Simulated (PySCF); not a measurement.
# C3H6BNO2: core binding energies at several levels of theory, part 2 of 3

PySCF 2.14.0. Atoms count from 0.

## Step 5: Core-electron binding energies: PBE, X2C

The job: settings as JSON, then the geometry in Å.

```
{"job": {"kind": "xps", "xc": "PBE"}, "charge": 0, "multiplicity": 1}
C     -2.439667    -0.317718     0.065869
O     -1.164473    -0.889399     0.203005
B     -0.001428    -0.220622     0.154883
C      0.014436     1.342290    -0.013547
N      0.026445     2.494733    -0.138090
O      1.148411    -0.905641     0.255752
C      2.436297    -0.347091     0.222428
H     -2.900102    -0.668160    -0.871003
H     -3.070596    -0.645583     0.904369
H     -2.407209     0.783819     0.053614
H      3.018551    -0.837833    -0.571953
H      2.939318    -0.530536     1.184045
H      2.419186     0.738430     0.032369
```

Level: delta-SCF UKS PBE, pcX-2 on the ionised atom, pcseg-1 elsewhere, spin-free X2C.

The program printed:

```text
ground state, core basis on atom 0 (C), 159 functions
  cycle   1  E = -347.64737748  |g| = 7.99e-01
  cycle   2  E = -347.18396740  |g| = 1.73e+00
  cycle   3  E = -347.76061812  |g| = 2.39e-01
  cycle   4  E = -347.76525619  |g| = 1.97e-01
  cycle   5  E = -347.77383264  |g| = 3.81e-02
  cycle   6  E = -347.77415356  |g| = 9.46e-03
  cycle   7  E = -347.77416959  |g| = 3.45e-03
  cycle   8  E = -347.77417362  |g| = 1.58e-03
  cycle   9  E = -347.77417362  |g| = 3.26e-04
  E(ground) = -347.77412038 Eh
hole in C 1s of atom 0
  cycle   1  E = -336.50439900  |g| = 1.51e+00
  cycle   2  E = -333.32529086  |g| = 2.67e+00
  cycle   3  E = -336.30692799  |g| = 1.29e+00
  cycle   4  E = -336.93635151  |g| = 5.28e-01
  cycle   5  E = -337.00648711  |g| = 2.99e-01
  cycle   6  E = -337.01056613  |g| = 2.81e-01
  cycle   7  E = -337.04524158  |g| = 4.93e-02
  cycle   8  E = -337.04618668  |g| = 1.68e-02
  cycle   9  E = -337.04629473  |g| = 4.62e-03
  cycle  10  E = -337.04630389  |g| = 1.20e-03
  cycle  11  E = -337.04630459  |g| = 3.40e-04
  E(ion) = -337.04617068 Eh   <S^2> = 0.7613   hole on atom = 1.000   binding energy = 291.922 eV
ground state, core basis on atom 1 (O), 159 functions
  cycle   1  E = -347.80110694  |g| = 1.15e-01
  cycle   2  E = -347.79997250  |g| = 8.74e-02
  cycle   3  E = -347.79957881  |g| = 9.82e-02
  cycle   4  E = -347.80121645  |g| = 2.41e-02
  cycle   5  E = -347.80133763  |g| = 3.52e-03
  cycle   6  E = -347.80133942  |g| = 1.24e-03
  cycle   7  E = -347.80134072  |g| = 2.55e-04
  E(ground) = -347.80116905 Eh
hole in O 1s of atom 1
  cycle   1  E = -327.20195029  |g| = 2.25e+00
  cycle   2  E = -326.13636661  |g| = 2.59e+00
  cycle   3  E = -327.69202591  |g| = 8.75e-01
  cycle   4  E = -327.57426066  |g| = 9.73e-01
  cycle   5  E = -328.00249951  |g| = 2.28e-01
  cycle   6  E = -328.01754187  |g| = 1.42e-01
  cycle   7  E = -328.02537038  |g| = 3.00e-02
  cycle   8  E = -328.02580093  |g| = 6.08e-03
  cycle   9  E = -328.02581469  |g| = 1.54e-03
  cycle  10  E = -328.02581568  |g| = 4.41e-04
  E(ion) = -328.02552736 Eh   <S^2> = 0.7563   hole on atom = 1.000   binding energy = 538.123 eV
ground state, core basis on atom 2 (B), 159 functions
  cycle   1  E = -347.77194879  |g| = 8.36e-02
  cycle   2  E = -347.76904399  |g| = 1.39e-01
  cycle   3  E = -347.77242828  |g| = 3.54e-02
  cycle   4  E = -347.77241072  |g| = 3.53e-02
  cycle   5  E = -347.77266797  |g| = 7.75e-03
  cycle   6  E = -347.77268192  |g| = 1.72e-03
  cycle   7  E = -347.77268440  |g| = 2.49e-04
  E(ground) = -347.77269860 Eh
hole in B 1s of atom 2
  cycle   1  E = -340.11794190  |g| = 1.20e+00
  cycle   2  E = -338.37307344  |g| = 2.22e+00
  cycle   3  E = -340.21754580  |g| = 8.17e-01
  cycle   4  E = -340.30842735  |g| = 6.76e-01
  cycle   5  E = -340.51395231  |g| = 1.56e-01
  cycle   6  E = -340.52342181  |g| = 6.13e-02
  cycle   7  E = -340.52496849  |g| = 2.20e-02
  cycle   8  E = -340.52517033  |g| = 4.74e-03
  cycle   9  E = -340.52517821  |g| = 1.87e-03
  cycle  10  E = -340.52517997  |g| = 1.24e-03
  cycle  11  E = -340.52518136  |g| = 4.29e-04
  E(ion) = -340.52506260 Eh   <S^2> = 0.7664   hole on atom = 1.000   binding energy = 197.218 eV
ground state, core basis on atom 3 (C), 159 functions
  cycle   1  E = -347.77683582  |g| = 7.85e-02
  cycle   2  E = -347.77499280  |g| = 9.76e-02
  cycle   3  E = -347.77534372  |g| = 8.87e-02
  cycle   4  E = -347.77697958  |g| = 2.14e-02
  cycle   5  E = -347.77707522  |g| = 3.22e-03
  cycle   6  E = -347.77707613  |g| = 4.52e-04
  E(ground) = -347.77718246 Eh
hole in C 1s of atom 3
  cycle   1  E = -336.54303452  |g| = 1.52e+00
  cycle   2  E = -331.21035445  |g| = 3.11e+00
  cycle   3  E = -335.94043419  |g| = 1.45e+00
  cycle   4  E = -336.77188340  |g| = 8.63e-01
  cycle   5  E = -337.00757050  |g| = 4.18e-01
  cycle   6  E = -337.05762973  |g| = 1.88e-01
  cycle   7  E = -337.07659895  |g| = 4.45e-02
  cycle   8  E = -337.07659570  |g| = 4.55e-02
  cycle   9  E = -337.07740662  |g| = 1.67e-02
  cycle  10  E = -337.07753173  |g| = 1.98e-03
  cycle  11  E = -337.07753861  |g| = 9.11e-04
  cycle  12  E = -337.07754043  |g| = 4.16e-04
  E(ion) = -337.07761914 Eh   <S^2> = 0.7772   hole on atom = 1.000   binding energy = 291.150 eV
ground state, core basis on atom 4 (N), 159 functions
  cycle   1  E = -347.78498235  |g| = 9.58e-02
  cycle   2  E = -347.78139075  |g| = 1.34e-01
  cycle   3  E = -347.78292787  |g| = 1.04e-01
  cycle   4  E = -347.78528210  |g| = 2.80e-03
  cycle   5  E = -347.78528607  |g| = 6.53e-04
  cycle   6  E = -347.78528467  |g| = 3.83e-04
  E(ground) = -347.78534717 Eh
hole in N 1s of atom 4
  cycle   1  E = -332.22573898  |g| = 1.86e+00
  cycle   2  E = -327.66918851  |g| = 3.11e+00
  cycle   3  E = -332.17669544  |g| = 1.22e+00
  cycle   4  E = -332.60952187  |g| = 8.98e-01
  cycle   5  E = -332.85746353  |g| = 3.80e-01
  cycle   6  E = -332.90817691  |g| = 1.39e-01
  cycle   7  E = -332.91743663  |g| = 2.88e-02
  cycle   8  E = -332.91766036  |g| = 1.75e-02
  cycle   9  E = -332.91767404  |g| = 1.70e-02
  cycle  10  E = -332.91780274  |g| = 2.23e-03
  cycle  11  E = -332.91780656  |g| = 8.66e-04
  cycle  12  E = -332.91780692  |g| = 3.45e-04
  E(ion) = -332.91796254 Eh   <S^2> = 0.7749   hole on atom = 1.000   binding energy = 404.562 eV
```

Wall time 24 s (1 thread of Arm Neoverse V1, shared host); peak memory 0.6 GiB.

Binding energies by hole, beside the orbital energy of the ground state; the difference holds orbital relaxation and, for a density functional, its self-interaction error:

| hole | stands for | environment | ΔSCF (eV) | −ε (eV) | ⟨S²⟩ |
| --- | --- | --- | --- | --- | --- |
| C1s on C0 | C0, C6 | methyl carbon bonded to O | 291.92 | 270.8 | 0.761 |
| O1s on O1 | O1, O5 | oxygen bonded to C, B | 538.12 | 511.5 | 0.756 |
| B1s on B2 | B2 | boron bonded to C, 2 O | 197.22 | 178.9 | 0.766 |
| C1s on C3 | C3 | nitrile carbon | 291.15 | 269.8 | 0.777 |
| N1s on N4 | N4 | nitrile nitrogen | 404.56 | 381.0 | 0.775 |

Each hole run stands for the others of its class of like atoms.

## Step 6: X-ray photoelectron lines: HF, X2C

The job, as its differences from that of step 5:

```diff
@@ -1,2 +1,2 @@
-{"job": {"kind": "xps", "xc": "PBE"}, "charge": 0, "multiplicity": 1}
+{"job": {"kind": "xps", "xc": "HF"}, "charge": 0, "multiplicity": 1}
 C     -2.439667    -0.317718     0.065869
```

With the program's defaults for keys left out, this is: delta-SCF UKS HF, pcX-2 on the ionised atom, pcseg-1 elsewhere, spin-free X2C.

The program printed:

```text
ground state, core basis on atom 0 (C), 159 functions
  cycle   1  E = -346.00794842  |g| = 7.61e-01
  cycle   2  E = -346.10345556  |g| = 5.15e-01
  cycle   3  E = -346.15453735  |g| = 1.02e-01
  cycle   4  E = -346.15716682  |g| = 4.40e-02
  cycle   5  E = -346.15759350  |g| = 7.98e-03
  cycle   6  E = -346.15761458  |g| = 3.12e-03
  cycle   7  E = -346.15761908  |g| = 1.07e-03
  cycle   8  E = -346.15762003  |g| = 5.02e-04
  cycle   9  E = -346.15762042  |g| = 2.37e-04
  E(ground) = -346.15762042 Eh
hole in C 1s of atom 0
  cycle   1  E = -334.85521902  |g| = 1.48e+00
  cycle   2  E = -335.21758183  |g| = 7.34e-01
  cycle   3  E = -335.38638924  |g| = 1.18e-01
  cycle   4  E = -335.39171525  |g| = 3.75e-02
  cycle   5  E = -335.39250552  |g| = 1.83e-02
  cycle   6  E = -335.39303642  |g| = 1.18e-02
  cycle   7  E = -335.39333002  |g| = 7.01e-03
  cycle   8  E = -335.39342062  |g| = 2.42e-03
  cycle   9  E = -335.39343404  |g| = 1.02e-03
  cycle  10  E = -335.39343613  |g| = 5.25e-04
  cycle  11  E = -335.39343670  |g| = 2.87e-04
  E(ion) = -335.39343670 Eh   <S^2> = 0.7925   hole on atom = 1.000   binding energy = 292.908 eV
ground state, core basis on atom 1 (O), 159 functions
  cycle   1  E = -346.18949356  |g| = 3.67e-02
  cycle   2  E = -346.18959929  |g| = 7.17e-03
  cycle   3  E = -346.18960629  |g| = 4.61e-03
  cycle   4  E = -346.18960981  |g| = 5.71e-04
  cycle   5  E = -346.18960991  |g| = 3.49e-04
  E(ground) = -346.18960991 Eh
hole in O 1s of atom 1
  cycle   1  E = -325.58948047  |g| = 2.21e+00
  cycle   2  E = -326.11860156  |g| = 1.15e+00
  cycle   3  E = -326.39954121  |g| = 1.09e-01
  cycle   4  E = -326.40289566  |g| = 3.73e-02
  cycle   5  E = -326.40348535  |g| = 1.67e-02
  cycle   6  E = -326.40370478  |g| = 6.79e-03
  cycle   7  E = -326.40374750  |g| = 2.91e-03
  cycle   8  E = -326.40375415  |g| = 9.51e-04
  cycle   9  E = -326.40375503  |g| = 3.21e-04
  E(ion) = -326.40375503 Eh   <S^2> = 0.7674   hole on atom = 1.000   binding energy = 538.401 eV
ground state, core basis on atom 2 (B), 159 functions
  cycle   1  E = -346.15660667  |g| = 4.79e-02
  cycle   2  E = -346.15687475  |g| = 2.74e-02
  cycle   3  E = -346.15700137  |g| = 3.88e-03
  cycle   4  E = -346.15700458  |g| = 1.13e-03
  cycle   5  E = -346.15700485  |g| = 3.99e-04
  E(ground) = -346.15700485 Eh
hole in B 1s of atom 2
  cycle   1  E = -338.46171482  |g| = 1.17e+00
  cycle   2  E = -338.70740585  |g| = 5.68e-01
  cycle   3  E = -338.82185829  |g| = 2.14e-01
  cycle   4  E = -338.83943296  |g| = 5.70e-02
  cycle   5  E = -338.84100849  |g| = 1.68e-02
  cycle   6  E = -338.84130972  |g| = 1.00e-02
  cycle   7  E = -338.84148794  |g| = 6.43e-03
  cycle   8  E = -338.84161292  |g| = 4.11e-03
  cycle   9  E = -338.84168775  |g| = 2.96e-03
  cycle  10  E = -338.84173132  |g| = 2.61e-03
  cycle  11  E = -338.84176898  |g| = 2.52e-03
  cycle  12  E = -338.84180079  |g| = 2.49e-03
  cycle  13  E = -338.84186735  |g| = 2.42e-03
  cycle  14  E = -338.84221505  |g| = 1.78e-03
  cycle  15  E = -338.84232690  |g| = 1.11e-03
  cycle  16  E = -338.84227213  |g| = 1.48e-03
  cycle  17  E = -338.84232998  |g| = 4.62e-04
  cycle  18  E = -338.84232910  |g| = 3.93e-04
  E(ion) = -338.84232910 Eh   <S^2> = 0.8777   hole on atom = 1.000   binding energy = 199.042 eV
ground state, core basis on atom 3 (C), 159 functions
  cycle   1  E = -346.16113577  |g| = 3.18e-02
  cycle   2  E = -346.16124799  |g| = 8.89e-03
  cycle   3  E = -346.16125731  |g| = 6.37e-03
  cycle   4  E = -346.16126570  |g| = 6.88e-04
  cycle   5  E = -346.16126585  |g| = 3.17e-04
  E(ground) = -346.16126585 Eh
hole in C 1s of atom 3
  cycle   1  E = -334.89178602  |g| = 1.48e+00
  cycle   2  E = -335.09680684  |g| = 9.62e-01
  cycle   3  E = -335.37772546  |g| = 3.09e-01
  cycle   4  E = -335.41430702  |g| = 5.34e-02
  cycle   5  E = -335.41674227  |g| = 2.91e-02
  cycle   6  E = -335.41904267  |g| = 2.84e-02
  cycle   7  E = -335.42096688  |g| = 2.82e-02
  cycle   8  E = -335.42335706  |g| = 2.78e-02
  cycle   9  E = -335.41306966  |g| = 9.88e-02
  cycle  10  E = -335.43453807  |g| = 8.90e-03
  cycle  11  E = -335.43505257  |g| = 2.91e-03
  cycle  12  E = -335.43507660  |g| = 1.31e-03
  cycle  13  E = -335.43508429  |g| = 3.02e-04
  E(ion) = -335.43508429 Eh   <S^2> = 1.3413   hole on atom = 1.000   binding energy = 291.874 eV
ground state, core basis on atom 4 (N), 159 functions
  cycle   1  E = -346.16927714  |g| = 2.95e-02
  cycle   2  E = -346.16932794  |g| = 1.32e-02
  cycle   3  E = -346.16935546  |g| = 6.65e-03
  cycle   4  E = -346.16936439  |g| = 2.69e-04
  E(ground) = -346.16936439 Eh
hole in N 1s of atom 4
  cycle   1  E = -330.56826089  |g| = 1.82e+00
  cycle   2  E = -330.82257406  |g| = 1.23e+00
  cycle   3  E = -331.24041405  |g| = 2.25e-01
  cycle   4  E = -331.25968248  |g| = 5.53e-02
  cycle   5  E = -331.26183682  |g| = 2.83e-02
  cycle   6  E = -331.26354615  |g| = 2.44e-02
  cycle   7  E = -331.26567259  |g| = 1.97e-02
  cycle   8  E = -331.26877265  |g| = 1.22e-02
  cycle   9  E = -331.26909446  |g| = 2.10e-03
  cycle  10  E = -331.26910580  |g| = 8.68e-04
  cycle  11  E = -331.26910732  |g| = 5.38e-04
  cycle  12  E = -331.26910802  |g| = 4.00e-04
  E(ion) = -331.26910802 Eh   <S^2> = 1.0196   hole on atom = 1.000   binding energy = 405.457 eV
```

Run time: 28 s. Hardware: 1 thread of Arm Neoverse V1, shared host; peak memory 0.6 GiB.

Binding energies by hole, beside the orbital energy of the ground state; the difference holds orbital relaxation and, for a density functional, its self-interaction error:

| hole | stands for | environment | ΔSCF (eV) | −ε (eV) | ⟨S²⟩ |
| --- | --- | --- | --- | --- | --- |
| C1s on C0 | C0, C6 | methyl carbon bonded to O | 292.91 | 307.6 | 0.793 |
| O1s on O1 | O1, O5 | oxygen bonded to C, B | 538.40 | 560.6 | 0.767 |
| B1s on B2 | B2 | boron bonded to C, 2 O | 199.04 (doubtful) | 209.4 | 0.878 |
| C1s on C3 | C3 | nitrile carbon | 291.87 (doubtful) | 306.7 | 1.341 |
| N1s on N4 | N4 | nitrile nitrogen | 405.46 (doubtful) | 424.5 | 1.020 |

Each hole run stands for the others of its class of like atoms.

Doubtful: the ion did not converge, its hole moved, or its ⟨S²⟩ is well above 0.75.

## Step 7: Core-electron binding energies: SCAN, X2C

The job, as its differences from that of step 6:

```diff
@@ -1,2 +1,2 @@
-{"job": {"kind": "xps", "xc": "HF"}, "charge": 0, "multiplicity": 1}
+{"job": {"kind": "xps", "basis": "pcX-1"}, "charge": 0, "multiplicity": 1}
 C     -2.439667    -0.317718     0.065869
```

Method: delta-SCF UKS SCAN, pcX-1 on the ionised atom, pcseg-1 elsewhere, spin-free X2C.

The program printed:

```text
ground state, core basis on atom 0 (C), 138 functions
  cycle   1  E = -347.89503340  |g| = 7.60e-01
  cycle   2  E = -347.59225644  |g| = 1.45e+00
  cycle   3  E = -347.99252152  |g| = 2.50e-01
  cycle   4  E = -348.00217857  |g| = 1.55e-01
  cycle   5  E = -348.00763108  |g| = 2.42e-02
  cycle   6  E = -348.00776901  |g| = 6.24e-03
  cycle   7  E = -348.00777642  |g| = 2.12e-03
  cycle   8  E = -348.00777610  |g| = 1.06e-03
  cycle   9  E = -348.00777705  |g| = 5.28e-04
  cycle  10  E = -348.00777677  |g| = 5.94e-05
  E(ground) = -348.02464945 Eh
hole in C 1s of atom 0
  cycle   1  E = -336.70204888  |g| = 1.49e+00
  cycle   2  E = -333.92623140  |g| = 2.43e+00
  cycle   3  E = -336.60570698  |g| = 1.19e+00
  cycle   4  E = -337.16057044  |g| = 4.52e-01
  cycle   5  E = -337.21962513  |g| = 2.35e-01
  cycle   6  E = -337.22125217  |g| = 2.24e-01
  cycle   7  E = -337.24371682  |g| = 4.38e-02
  cycle   8  E = -337.24448453  |g| = 1.62e-02
  cycle   9  E = -337.24458568  |g| = 5.17e-03
  cycle  10  E = -337.24460109  |g| = 1.81e-03
  cycle  11  E = -337.24460528  |g| = 9.86e-04
  cycle  12  E = -337.24460602  |g| = 3.70e-04
  E(ion) = -337.26031012 Eh   <S^2> = 0.7704   hole on atom = 1.000   binding energy = 292.913 eV
ground state, core basis on atom 1 (O), 138 functions
  cycle   1  E = -348.01019525  |g| = 4.08e-02
  cycle   2  E = -348.00994139  |g| = 4.77e-02
  cycle   3  E = -348.01051071  |g| = 1.08e-02
  cycle   4  E = -348.01051512  |g| = 9.63e-03
  cycle   5  E = -348.01053279  |g| = 3.25e-03
  cycle   6  E = -348.01053385  |g| = 4.17e-04
  E(ground) = -348.02508010 Eh
hole in O 1s of atom 1
  cycle   1  E = -327.38000843  |g| = 2.22e+00
  cycle   2  E = -326.83296505  |g| = 2.22e+00
  cycle   3  E = -327.99861227  |g| = 6.84e-01
  cycle   4  E = -327.91441148  |g| = 7.61e-01
  cycle   5  E = -328.18344558  |g| = 1.53e-01
  cycle   6  E = -328.19100563  |g| = 8.49e-02
  cycle   7  E = -328.19389010  |g| = 1.50e-02
  cycle   8  E = -328.19399608  |g| = 3.82e-03
  cycle   9  E = -328.19400327  |g| = 1.35e-03
  cycle  10  E = -328.19400421  |g| = 4.50e-04
  E(ion) = -328.20911806 Eh   <S^2> = 0.7608   hole on atom = 1.000   binding energy = 539.220 eV
ground state, core basis on atom 2 (B), 138 functions
  cycle   1  E = -348.00821934  |g| = 3.29e-02
  cycle   2  E = -348.00789106  |g| = 4.89e-02
  cycle   3  E = -348.00830281  |g| = 1.53e-02
  cycle   4  E = -348.00832902  |g| = 1.06e-02
  cycle   5  E = -348.00835406  |g| = 2.07e-03
  cycle   6  E = -348.00835271  |g| = 5.41e-04
  cycle   7  E = -348.00835400  |g| = 2.01e-04
  E(ground) = -348.02625229 Eh
hole in B 1s of atom 2
  cycle   1  E = -340.32860096  |g| = 1.18e+00
  cycle   2  E = -339.09941931  |g| = 1.90e+00
  cycle   3  E = -340.46128214  |g| = 7.37e-01
  cycle   4  E = -340.58444547  |g| = 5.29e-01
  cycle   5  E = -340.71325776  |g| = 1.23e-01
  cycle   6  E = -340.71930337  |g| = 4.69e-02
  cycle   7  E = -340.72024146  |g| = 1.76e-02
  cycle   8  E = -340.72040381  |g| = 6.64e-03
  cycle   9  E = -340.72044572  |g| = 4.56e-03
  cycle  10  E = -340.72045340  |g| = 4.50e-03
  cycle  11  E = -340.72046592  |g| = 1.60e-03
  cycle  12  E = -340.72046739  |g| = 4.79e-04
  E(ion) = -340.73843008 Eh   <S^2> = 0.7870   hole on atom = 1.000   binding energy = 198.312 eV
ground state, core basis on atom 3 (C), 138 functions
  cycle   1  E = -348.00622571  |g| = 4.36e-02
  cycle   2  E = -348.00396730  |g| = 1.08e-01
  cycle   3  E = -348.00650673  |g| = 1.89e-02
  cycle   4  E = -348.00659419  |g| = 4.53e-03
  cycle   5  E = -348.00659535  |g| = 2.86e-03
  cycle   6  E = -348.00659725  |g| = 1.53e-04
  E(ground) = -348.02609944 Eh
hole in C 1s of atom 3
  cycle   1  E = -336.73852672  |g| = 1.50e+00
  cycle   2  E = -332.49835139  |g| = 2.79e+00
  cycle   3  E = -336.38572816  |g| = 1.26e+00
  cycle   4  E = -337.01824051  |g| = 7.81e-01
  cycle   5  E = -337.22868863  |g| = 3.25e-01
  cycle   6  E = -337.26458048  |g| = 1.27e-01
  cycle   7  E = -337.27219807  |g| = 2.58e-02
  cycle   8  E = -337.27256275  |g| = 1.38e-02
  cycle   9  E = -337.27269626  |g| = 1.17e-02
  cycle  10  E = -337.27278462  |g| = 5.77e-03
  cycle  11  E = -337.27286228  |g| = 3.10e-03
  cycle  12  E = -337.27289804  |g| = 1.13e-03
  cycle  13  E = -337.27289908  |g| = 3.97e-04
  E(ion) = -337.29019517 Eh   <S^2> = 0.8233   hole on atom = 1.000   binding energy = 292.139 eV
ground state, core basis on atom 4 (N), 138 functions
  cycle   1  E = -348.00842913  |g| = 8.16e-02
  cycle   2  E = -347.99699391  |g| = 2.40e-01
  cycle   3  E = -348.00971079  |g| = 1.42e-02
  cycle   4  E = -348.00975950  |g| = 5.19e-03
  cycle   5  E = -348.00976467  |g| = 2.67e-03
  cycle   6  E = -348.00976378  |g| = 1.94e-04
  E(ground) = -348.02555162 Eh
hole in N 1s of atom 4
  cycle   1  E = -332.41540601  |g| = 1.83e+00
  cycle   2  E = -328.55220148  |g| = 2.85e+00
  cycle   3  E = -332.48467342  |g| = 1.11e+00
  cycle   4  E = -332.89116397  |g| = 7.36e-01
  cycle   5  E = -333.06544623  |g| = 3.10e-01
  cycle   6  E = -333.09977694  |g| = 1.06e-01
  cycle   7  E = -333.10533439  |g| = 2.74e-02
  cycle   8  E = -333.10577753  |g| = 1.10e-02
  cycle   9  E = -333.10593963  |g| = 6.91e-03
  cycle  10  E = -333.10598560  |g| = 7.12e-03
  cycle  11  E = -333.10601093  |g| = 4.83e-03
  cycle  12  E = -333.10602448  |g| = 1.28e-03
  cycle  13  E = -333.10602518  |g| = 2.99e-04
  E(ion) = -333.12187380 Eh   <S^2> = 0.8198   hole on atom = 1.000   binding energy = 405.550 eV
```

Run time: 28 s. Hardware: 1 thread of Arm Neoverse V1, shared host; peak memory 0.6 GiB.

Binding energies by hole, beside the orbital energy of the ground state; the difference holds orbital relaxation and, for a density functional, its self-interaction error:

| hole | stands for | environment | ΔSCF (eV) | −ε (eV) | ⟨S²⟩ |
| --- | --- | --- | --- | --- | --- |
| C1s on C0 | C0, C6 | methyl carbon bonded to O | 292.91 | 275.3 | 0.770 |
| O1s on O1 | O1, O5 | oxygen bonded to C, B | 539.22 | 517.3 | 0.761 |
| B1s on B2 | B2 | boron bonded to C, 2 O | 198.31 | 182.0 | 0.787 |
| C1s on C3 | C3 | nitrile carbon | 292.14 | 274.2 | 0.823 |
| N1s on N4 | N4 | nitrile nitrogen | 405.55 | 386.1 | 0.820 |

Each hole run stands for the others of its class of like atoms.

(Continued in part 3 of 3.)
